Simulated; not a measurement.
# HgH (element-swapped structure): how the settings move a single-point run, part 2 of 2

How sensitive is a single-point run of HgH (element-swapped structure) to its settings? A reference run comes first, then four runs with altered input.

Reference level DFT PBE, plane waves, PAW, scalar-relativistic, no spin polarisation.

## 6. Changed: dispersion d4, ecutwfc 350 eV

input.yaml reads:

```yaml
crystal:
  lattice:
    - [3.11435, 0.0, 0.0]
    - [0.0, 3.11435, 0.0]
    - [0.0, 0.0, 3.11435]
  atoms:
    - { symbol: H, position: [0.5, 0.5, 0.5] }
    - { symbol: Hg, position: [0.0, 0.0, 0.0] }
  symmetry: { tolerance: 0.0003 }
kpoints:
  mp_grid: { grid: [6, 6, 6], shift: [0, 0, 0] }
magnetization:
  spin_polarized: false
scf:
  occupations: { method: gaussian, width: 0.1516 }
hamiltonian:
  pseudopotentials: { kind: paw }
  xc: pbe
  dispersion: d4
basis:
  ecutwfc: "350 eV"
output:
  forces: true
  stress: true
  eigenvalues: true
  write_density: true
  write_potential: true
  elf: true
  volumetric_format: npy
```

Command:

```console
dft run input.yaml --threads 1 --pin off --max-ram 2560MiB --backend cpu --events-out ev --progress --plain --runs-dir out
```

Log:

```text
Warning: basis.ecutwfc = 350 eV is below the records' recommended 420 eV, and the density's cutoff is lower with it unless basis.ecutrho_ratio is high enough to keep the records' density cutoff: compare with a run at a higher cutoff
Warning: RAYON_NUM_THREADS=1 ignored (pool sized by the plan → 1); use --threads N
Engine: dft, x86_64-unknown-linux-gnu
Pseudopotentials: kind: paw
Pseudopotential: H, paw, valence charge 1, recommended cutoff 420 eV (normal), H.paw
Pseudopotential: Hg, paw, valence charge 20, recommended cutoff 420 eV (normal), Hg.paw
Functional definition: PBE
  parameter kappa = 0.804
  parameter beta = 0.06672455060314922
  exchange = pbe_x(kappa = kappa, mu = beta*pi^2/3)
  correlation = pbe_c(beta = beta)
Crystal: 2 atoms, lattice volume = 30.207 Å³
Basis set: ecut = 350 eV, 461 PW (Γ), exchange–correlation on 40×40×40 points (8 copies of the dense FFT grid, shifted against one another)
Bands: 15, of which v1, the nominal top of the filled ones, is band 11 counted from 1 (10 counted from 0)
Symmetry: 48 space group operations
Space group: Pm-3m (ITA 221), of the structure as read, at distance tolerance 9.3e-4 Å
k-points: 20 of 216
Non-local potential: H, projectors of the file, l = 0: 2, l = 1: 1
Non-local potential: Hg, projectors of the file, l = 0: 3, l = 1: 2, l = 2: 2, l = 3: 1
PAW form: soft (Blöchl's): semilocal exchange-correlation on the pseudo side does not see the compensation charge
PAW one-centre angular grid: H, 110 points (default); XC on 64 Gauss nodes
PAW one-centre angular grid: Hg, 590 points (default); XC on 64 Gauss nodes
Initial density: superposition of atomic densities (neutral atoms: chi_scale 0, normalization atom), corrected by the library's trained network
Initial wavefunctions: pseudopotential atomic-orbital guess
Functional: x = pbe(κ = 0.804, μ = 0.2195149727645171), c = pbe(β = 0.06672455060314922)
SCF iter   1: F=—  HF=-13828.190164 eV  |F-HF|=—  |Δ(HF+E_count)|=         —  Δρ=1.79e-3  dr2=5.88e-4  ethr=1.77e-3  ⟨swp⟩=4.7  Hψ=1393  notcnv=0
preconditioner: auto → none  [insulator: Δε(μ)=0.181 eV  Ē_g=13.649 eV  σ=0.152 eV  W_gap=0.60  n_scr=6 (ndim 8)  ℏωp=24.4 eV  f_vac=0.000  D(μ)=1.01/eV (n_scr^D=6)  ε∞_Penn≈4.2]
SCF iter   2: F=—  HF=-13828.190688 eV  |F-HF|=—  |Δ(HF+E_count)|=   5.23e-4  Δρ=5.16e-4  dr2=1.53e-5  ethr=2.80e-6  ⟨swp⟩=2.2  Hψ=583  notcnv=0
SCF iter   3: F=—  HF=-13828.190735 eV  |F-HF|=—  |Δ(HF+E_count)|=   4.79e-5  Δρ=1.90e-4  dr2=1.89e-6  ethr=7.29e-8  ⟨swp⟩=2.0  Hψ=355  notcnv=0
SCF iter   4: F=—  HF=-13828.190750 eV  |F-HF|=—  |Δ(HF+E_count)|=   1.48e-5  Δρ=2.23e-5  dr2=1.56e-7  ethr=8.98e-9  ⟨swp⟩=2.1  Hψ=416  notcnv=0
iter 5 did not close the SCF: its close was put off for the readings that it lacked (scf_convergence_deferred on its scf_iter line)
SCF iter   5: F=-13828.190750 eV  HF=-13828.190750 eV  |F-HF|=4.02e-9  |Δ(HF+E_count)|=   4.91e-8  Δρ=5.23e-6  dr2=3.15e-9  ethr=7.45e-10  ⟨swp⟩=2.2  Hψ=437  notcnv=0
SCF iter   6: F=-13828.190750 eV  HF=-13828.190750 eV  |F-HF|=3.02e-10  |Δ(HF+E_count)|=   4.49e-9  Δρ=1.38e-6  dr2=2.93e-10  ethr=1.50e-11  ⟨swp⟩=4.8  Hψ=1453  notcnv=0
SCF 1 converged in 6 iterations: F = -13828.190750 eV  dr2 = 2.93e-10
SCF converged after 6 iterations
Free energy (F): -13828.190750 eV
Harris-Foulkes:  -13828.190750 eV  (|F-HF|=3.02e-10)
Internal energy: -13828.178843 eV  (E = F + TS)
E sigma→0 (E₀):  -13828.184796 eV
Entropy (-TS):   -0.011907 eV (-5.954 meV/atom)
Fermi energy:    10.924348 eV
--- Per-component energies (eV) ---
  E_band       = -448.592883
  E_kinetic    = 614.701297
  E_local      = -2854.808450  (includes V_loc(G=0)·N_el)
  E_nonlocal   = 74.063603
  E_hartree    = 1216.044004
  E_xc         = -227.931373
  E_vxc        = -271.984900  (∫ρ·V_xc dr)
  E_paw        = -9945.175218  (= ΣΔE_a)
  E_vpaw       = -442.653440  (= ΣTr[D̂ρ^β])
  E_aug_tail   = 0.000127  (compensation charges beyond the density's cutoff)
  E_ewald      = -2704.447309
  E_disp       = -0.625523  (pairwise vdW)
  E_smearing   = -0.011907  (= −TS)
  E_closure    = 0.000000  (closes the sum)
  Σ components = -13828.190750   (vs F -13828.190750, Δ=0.00e0)
--- Forces (eV/Å), atoms counted from 1 ---
  atom   1  H      0.00000000    -0.00000000     0.00000000
  atom   2  Hg     0.00000000     0.00000000    -0.00000000
  max |Σ_I F_I| component: 7.07e-31 eV/Å
--- Stress (GPa, compression-positive) ---
       -4.810671       0.000000       0.000000
        0.000000      -4.810671       0.000000
        0.000000       0.000000      -4.810671
  P = ⅓ Tr σ = -4.8107 GPa (-48.107 kbar)
--- Band table (eV; the first three rows and the last of 20) ---
  k-point 0: bands = ["-103.4301", "-51.8698", "-51.8698", "-51.8698", "2.2915", "3.6214", "3.6214", "5.3045", "5.3045", "5.3045", "14.2982", "19.6997", "19.6997", "19.6997", "25.0152"]
  k-point 1: bands = ["-103.4299", "-51.8771", "-51.8692", "-51.8692", "2.7431", "3.6576", "3.8904", "5.1624", "5.1624", "5.3171", "13.0477", "18.8887", "20.3590", "20.3590", "24.8150"]
  k-point 2: bands = ["-103.4296", "-51.8917", "-51.8682", "-51.8682", "3.5858", "3.7309", "4.8934", "4.8934", "4.9634", "5.3418", "10.3158", "18.2149", "22.0759", "22.0759", "24.3750"]
  k-point 19: bands = ["-103.4281", "-51.8945", "-51.8945", "-51.8945", "4.0018", "4.0018", "4.0018", "5.8225", "5.8225", "10.2092", "14.7560", "15.5355", "15.5355", "15.5355", "20.4339"]
```

Run time: 1.6 s. Hardware: 1 thread of AMD EPYC 7R43 (Zen 3), shared host; peak memory 0.35 GiB.

The energy moves by -308.1 meV/atom, nearly all of it the dispersion term itself (-312.8 meV/atom); that offset belongs to the model and is no gain or loss of stability; the pressure goes from -2.0 to -4.8 GPa.

## 7. Side by side

This closing draws on all 2 parts.

```
                                                                         run     ending                                     energy change  pressure (GPa)  gap (eV)  force (eV/Å)  cycles   time
                                                                   reference  converged                                                 0            -2.0      0.00          0.00       6  1.5 s
                                            1: mp_grid.shift [0.5, 0.5, 0.5]  converged                                    -32.1 meV/atom            -1.7      0.00          0.00       6  1.2 s
                                                 2: pseudopotentials.kind nc  converged                                    not comparable            -3.3      0.00          0.00       7  1.1 s
3: scf.algorithm density_mixing, mixing.algorithm anderson, mixing.beta 0.05  converged                                      0.0 meV/atom            -2.0      0.00          0.00       7  1.3 s
                                            4: dispersion d4, ecutwfc 350 eV  converged  -308.1 meV/atom (offset of the dispersion model)            -4.8      0.00          0.00       6  1.6 s
```

Times don't compare one to one where runs were asked for different outputs or read a saved state (see the inputs); cycles may leave out searches for a lower state.

Residual by cycle in the longest SCF loop of each run; runs are numbered as in the table. The quantity is the density residual dr2, in eV.

```
cycle  reference    run 1   run 2   run 3    run 4
    1     4.4e-4  0.00193    1.79  4.4e-4   5.9e-4
    2     1.2e-5   8.7e-5   0.194  3.8e-4   1.5e-5
    3     1.4e-6   9.0e-6  0.0157  8.8e-6   1.9e-6
    4     7.1e-8   1.0e-6  1.5e-4  8.0e-6   1.6e-7
    5     1.6e-9   1.8e-8  9.1e-6  5.3e-6   3.2e-9
    6    2.3e-10  2.6e-10  1.6e-6  5.5e-6  2.9e-10
    7          -        -  1.8e-9  3.2e-8        -
```

**Reading.** Of the converged runs whose energies compare with the reference's, «mp_grid.shift [0.5, 0.5, 0.5]» moves the energy most (-32.1 meV/atom). Runs 2 and 4 ran under the cutoff that the potentials recommend, as the log warns, so basis error is mixed into their values, and swamps them where the cutoff is far short.

The reference is no final answer either: it is run without spin, though an odd electron count or open d shells could carry moments; its mesh is coarse for a cell with so small a gap or none; the structure is made up and not relaxed.
